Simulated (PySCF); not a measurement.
# C5H5F3O2: magnetic properties

Wanted: magnetic properties for C5H5F3O2 (`O[C@H]1[C@@H]2[C@@H](OC(F)(F)F)[C@H]12`).

Computed with PySCF 2.14.0 and routines of our own; the level stands in each step. Atoms count from 0.

## Step 1: The starting structure

15 atoms, charge 0, multiplicity 1; geometry from: GFN2-xTB.

## Step 2: Magnetic properties: GIAO B97-2/pcSseg-1

Job settings and geometry (Å):

```
{"job": {"kind": "mag", "xc": "B97-2", "basis": "pcSseg-1", "isotopologues": 0}, "charge": 0, "multiplicity": 1}
O      3.045767     0.616203    -0.061639
C      1.845360     0.103099    -0.517056
C      0.700055    -0.044578     0.447874
C     -0.371112     0.021167    -0.591425
O     -1.662739     0.477590    -0.196560
C     -2.437521    -0.438993     0.346264
F     -3.628141     0.079106     0.615823
F     -2.643946    -1.511982    -0.441258
F     -1.961759    -0.944188     1.501349
C      0.697836     1.056043    -0.570804
H      3.591082    -0.095378     0.291877
H      1.951810    -0.639374    -1.311394
H      0.650188    -0.072404     1.514217
H     -0.429587    -0.718325    -1.387765
H      0.648293     2.120004    -0.529996
```

Method: GIAO B97-2/pcSseg-1 magnetisability, rotational g tensor and spin-rotation constants, non-relativistic, gas phase.

The run is started by

```
> OMP_NUM_THREADS=1 python excited_run.py task.json out
```

One launch serves the whole session: the jobs run in the order shown.

Standard output:

```text
coarse grid: 13960 points
cycle   1  E = -642.8434047353  dE =  2.157e+00  |g| = 1.201e+00  |ddm| = 3.541e+00
cycle   2  E = -642.6046512582  dE =  2.388e-01  |g| = 1.744e+00  |ddm| = 1.766e+00
cycle   3  E = -643.0825310039  dE = -4.779e-01  |g| = 7.449e-02  |ddm| = 1.165e+00
cycle   4  E = -643.0831639022  dE = -6.329e-04  |g| = 5.177e-02  |ddm| = 1.218e-01
cycle   5  E = -643.0837156335  dE = -5.517e-04  |g| = 9.899e-03  |ddm| = 5.143e-02
cycle   6  E = -643.0837334994  dE = -1.787e-05  |g| = 2.871e-03  |ddm| = 1.148e-02
cycle   7  E = -643.0837351801  dE = -1.681e-06  |g| = 6.146e-04  |ddm| = 2.868e-03
final grid: 140128 points
cycle   8  E = -643.1697588407  dE = -8.826e-05  |g| = 1.319e-02  |ddm| = 3.672e-02
cycle   9  E = -643.1697299426  dE =  2.890e-05  |g| = 1.889e-02  |ddm| = 1.628e-02
cycle  10  E = -643.1697827483  dE = -5.281e-05  |g| = 1.174e-03  |ddm| = 1.038e-02
cycle  11  E = -643.1697829851  dE = -2.367e-07  |g| = 3.415e-04  |ddm| = 1.131e-03
cycle  12  E = -643.1697830010  dE = -1.593e-08  |g| = 1.153e-04  |ddm| = 2.346e-04
cycle  13  E = -643.1697830034  dE = -2.422e-09  |g| = 1.753e-05  |ddm| = 8.772e-05
cycle  14  E = -643.1697830035  dE = -5.002e-11  |g| = 8.146e-06  |ddm| = 2.201e-05
converged SCF energy = -643.1697830035

Magnetisability tensor (1e-30 J/T^2)
    -1497.95      -11.22      -14.33
      -11.22    -1344.27      -89.85
      -14.33      -89.85    -1359.10
isotropic -1400.44   principal values   -1503.32  -1436.49  -1261.53
isotropic susceptibility -84.337 1e-6 cm^3/mol

Inertial axes            a          b          c
rot. const./GHz      4.0341     0.6402     0.6307
chi total           -89.462    -76.990    -86.558
chi diamagnetic    -379.179  -1818.754  -1842.716
chi paramagnetic    289.717   1741.764   1756.158
quadrupole/D A       -3.528      2.353      1.175
g nuclear            0.5370     0.5171     0.5168
g electronic        -0.5491    -0.5238    -0.5204
g total             -0.0120    -0.0067    -0.0036

Spin-rotation constants (kHz, H = +C I.J)
atom  isotope        aa         bb         cc
  6    19F        4.113      0.958      0.828
  7    19F        6.411      0.894      0.516
  8    19F        6.914      0.531      0.821
 10     1H       -0.439     -0.016     -0.070
 11     1H       -0.433     -0.065      0.019
 12     1H       -0.427     -0.007     -0.048
 13     1H       -0.410     -0.070      0.018
 14     1H       -0.439     -0.028     -0.026
  0    17O*      -0.382     -0.049     -0.056
  1    13C*       0.763      0.142      0.123
  2    13C*       0.378      0.140      0.055
  3    13C*       0.784      0.152      0.115
  4    17O*      -0.613     -0.098     -0.093
  5    13C*       1.208      0.195      0.196
* in the singly substituted isotopologue
```

It took 36 s on 1 thread of Arm Neoverse V1, shared host; peak memory 0.86 GiB.

From this job:

```
              quantity                      value
       magnetisability           -1400·10⁻³⁰ J/T²
  molar susceptibility         -84.3·10⁻⁶ cm³/mol
rotational g (a, b, c)  -0.0120, -0.0067, -0.0036
```

## Step 3: Magnetic properties: common gauge origin B97-D/pcseg-1

Settings changed since step 2:

```diff
@@ -1,2 +1,2 @@
-{"job": {"kind": "mag", "xc": "B97-2", "basis": "pcSseg-1", "isotopologues": 0}, "charge": 0, "multiplicity": 1}
+{"job": {"kind": "mag", "xc": "B97-D", "basis": "pcseg-1", "scf": {"conv": 1e-11}, "gauge": [0, 0, 0]}, "charge": 0, "multiplicity": 1}
 O      3.045767     0.616203    -0.061639
```

Level: common gauge origin B97-D/pcseg-1 magnetisability, rotational g tensor and spin-rotation constants, non-relativistic, gas phase.

Standard output:

```text
final grid: 140128 points
cycle   1  E = -642.6627298341  dE =  1.936e+00  |g| = 1.176e+00  |ddm| = 4.120e+00
cycle   2  E = -642.1271430618  dE =  5.356e-01  |g| = 2.125e+00  |ddm| = 2.710e+00
cycle   3  E = -642.9052957216  dE = -7.782e-01  |g| = 1.244e-01  |ddm| = 1.975e+00
cycle   4  E = -642.9074793820  dE = -2.184e-03  |g| = 8.389e-02  |ddm| = 2.556e-01
cycle   5  E = -642.9089923460  dE = -1.513e-03  |g| = 1.954e-02  |ddm| = 1.028e-01
cycle   6  E = -642.9090690641  dE = -7.672e-05  |g| = 5.761e-03  |ddm| = 2.548e-02
cycle   7  E = -642.9090760344  dE = -6.970e-06  |g| = 1.978e-03  |ddm| = 7.332e-03
cycle   8  E = -642.9090768279  dE = -7.935e-07  |g| = 5.142e-04  |ddm| = 2.285e-03
cycle   9  E = -642.9090768751  dE = -4.720e-08  |g| = 2.059e-04  |ddm| = 6.996e-04
cycle  10  E = -642.9090768838  dE = -8.727e-09  |g| = 4.182e-05  |ddm| = 2.380e-04
cycle  11  E = -642.9090768840  dE = -2.360e-10  |g| = 2.627e-05  |ddm| = 7.379e-05
cycle  12  E = -642.9090768842  dE = -1.278e-10  |g| = 7.690e-06  |ddm| = 2.754e-05
cycle  13  E = -642.9090768842  dE = -8.640e-12  |g| = 1.206e-06  |ddm| = 7.176e-06
converged SCF energy = -642.9090768842

Magnetisability tensor (1e-30 J/T^2)
    -3604.73     1698.74    -1002.38
     1698.74   -11255.72     -315.18
    -1002.38     -315.18   -11198.11
isotropic -8686.19   principal values  -11647.51 -11301.80  -3109.25
isotropic susceptibility -523.094 1e-6 cm^3/mol

Inertial axes            a          b          c
rot. const./GHz      4.0341     0.6402     0.6307
chi total          -187.252   -683.958   -698.073
chi diamagnetic    -379.906  -1819.160  -1843.071
chi paramagnetic    192.653   1135.203   1144.998
quadrupole/D A       -3.136      2.201      0.935
g nuclear            0.5370     0.5171     0.5168
g electronic        -0.3651    -0.3414    -0.3393
g total              0.1719     0.1757     0.1775

Spin-rotation constants (kHz, H = +C I.J)
atom  isotope        aa         bb         cc
  6    19F        3.513      1.067      0.912
  7    19F        5.751      0.827      0.418
  8    19F        6.261      0.317      0.665
 10     1H       -0.305      0.260      0.275
 11     1H       -0.387     -0.141     -0.078
 12     1H       -0.340     -0.244     -0.263
 13     1H       -0.443     -0.311     -0.256
 14     1H       -0.028     -0.106     -0.091
  0    17O*      -0.456     -0.037     -0.108
  1    13C*       0.642      0.084      0.057
  2    13C*       0.223      0.057     -0.043
  3    13C*       0.612      0.044      0.014
  4    17O*      -0.473     -0.037     -0.042
  5    13C*       0.760      0.092      0.095
* in the singly substituted isotopologue
```

Run time: 24 s. Hardware: 1 thread of Arm Neoverse V1, shared host; peak memory 0.65 GiB.

The run ended normally, but its values are not to be used for the molecule: a common gauge origin replaces GIAOs, so the magnetic properties depend on where the origin lies.

## Step 4: Magnetic properties: GIAO PW91/pcseg-1

Settings changed since step 3:

```diff
@@ -1,2 +1,2 @@
-{"job": {"kind": "mag", "xc": "B97-D", "basis": "pcseg-1", "scf": {"conv": 1e-11}, "gauge": [0, 0, 0]}, "charge": 0, "multiplicity": 1}
+{"job": {"kind": "mag", "xc": "PW91", "basis": "pcseg-1", "scf": {"diis": false, "max_cycle": 69}}, "charge": 0, "multiplicity": 1}
 O      3.045767     0.616203    -0.061639
```

With the program's defaults for keys left out, this is: GIAO PW91/pcseg-1 magnetisability, rotational g tensor and spin-rotation constants, non-relativistic, gas phase.

Standard output:

```text
final grid: 140128 points
cycle   1  E = -642.8924454183  dE =  1.942e+00  |g| = 1.132e+00  |ddm| = 4.125e+00
cycle   2  E = -642.3466833910  dE =  5.458e-01  |g| = 2.116e+00  |ddm| = 2.755e+00
cycle   3  E = -641.1754136619  dE =  1.171e+00  |g| = 3.251e+00  |ddm| = 3.927e+00
cycle   4  E = -629.0787828095  dE =  1.210e+01  |g| = 6.598e+00  |ddm| = 1.261e+01
cycle   5  E = -443.5097738201  dE =  1.856e+02  |g| = 1.891e+01  |ddm| = 3.604e+01
cycle   6  E = -317.4417968452  dE =  1.261e+02  |g| = 2.024e+01  |ddm| = 4.062e+01
cycle   7  E = -145.3275057084  dE =  1.721e+02  |g| = 2.244e+01  |ddm| = 3.727e+01
cycle   8  E = -95.6885295372  dE =  4.964e+01  |g| = 1.884e+01  |ddm| = 4.013e+01
cycle   9  E = -125.1816660460  dE = -2.949e+01  |g| = 2.100e+01  |ddm| = 4.492e+01
cycle  10  E = -96.5086891663  dE =  2.867e+01  |g| = 1.876e+01  |ddm| = 4.494e+01
[... 49 cycles left out ...]
cycle  60  E = -96.5176124065  dE =  2.857e+01  |g| = 1.876e+01  |ddm| = 4.492e+01
cycle  61  E = -125.0839385281  dE = -2.857e+01  |g| = 2.099e+01  |ddm| = 4.492e+01
cycle  62  E = -96.5176124065  dE =  2.857e+01  |g| = 1.876e+01  |ddm| = 4.492e+01
cycle  63  E = -125.0839385281  dE = -2.857e+01  |g| = 2.099e+01  |ddm| = 4.492e+01
cycle  64  E = -96.5176124065  dE =  2.857e+01  |g| = 1.876e+01  |ddm| = 4.492e+01
cycle  65  E = -125.0839385281  dE = -2.857e+01  |g| = 2.099e+01  |ddm| = 4.492e+01
cycle  66  E = -96.5176124065  dE =  2.857e+01  |g| = 1.876e+01  |ddm| = 4.492e+01
cycle  67  E = -125.0839385281  dE = -2.857e+01  |g| = 2.099e+01  |ddm| = 4.492e+01
cycle  68  E = -96.5176124065  dE =  2.857e+01  |g| = 1.876e+01  |ddm| = 4.492e+01
cycle  69  E = -125.0839385281  dE = -2.857e+01  |g| = 2.099e+01  |ddm| = 4.492e+01
SCF not converged, last energy = -125.0839385281
```

It took 1.9 min on 1 thread of Arm Neoverse V1, shared host; peak memory 0.46 GiB.

Diagnosis: The SCF swings between two densities 28.57 Eh apart: plain iteration without DIIS overshoots. The remedy is to turn DIIS on. Numbers printed on the way are no properties of the molecule.

## Step 5: Results

```
                                            quantity                               value
       magnetisability (step 2, GIAO B97-2/pcSseg-1)                    -1400·10⁻³⁰ J/T²
  molar susceptibility (step 2, GIAO B97-2/pcSseg-1)                  -84.3·10⁻⁶ cm³/mol
rotational g (a, b, c) (step 2, GIAO B97-2/pcSseg-1)           -0.0120, -0.0067, -0.0036
                                                runs  1 failed, 1 ended on unsound input
```

**Reading.** The values above hold for this geometry and these levels alone. Vibrational averaging and real surroundings are missing from these values.
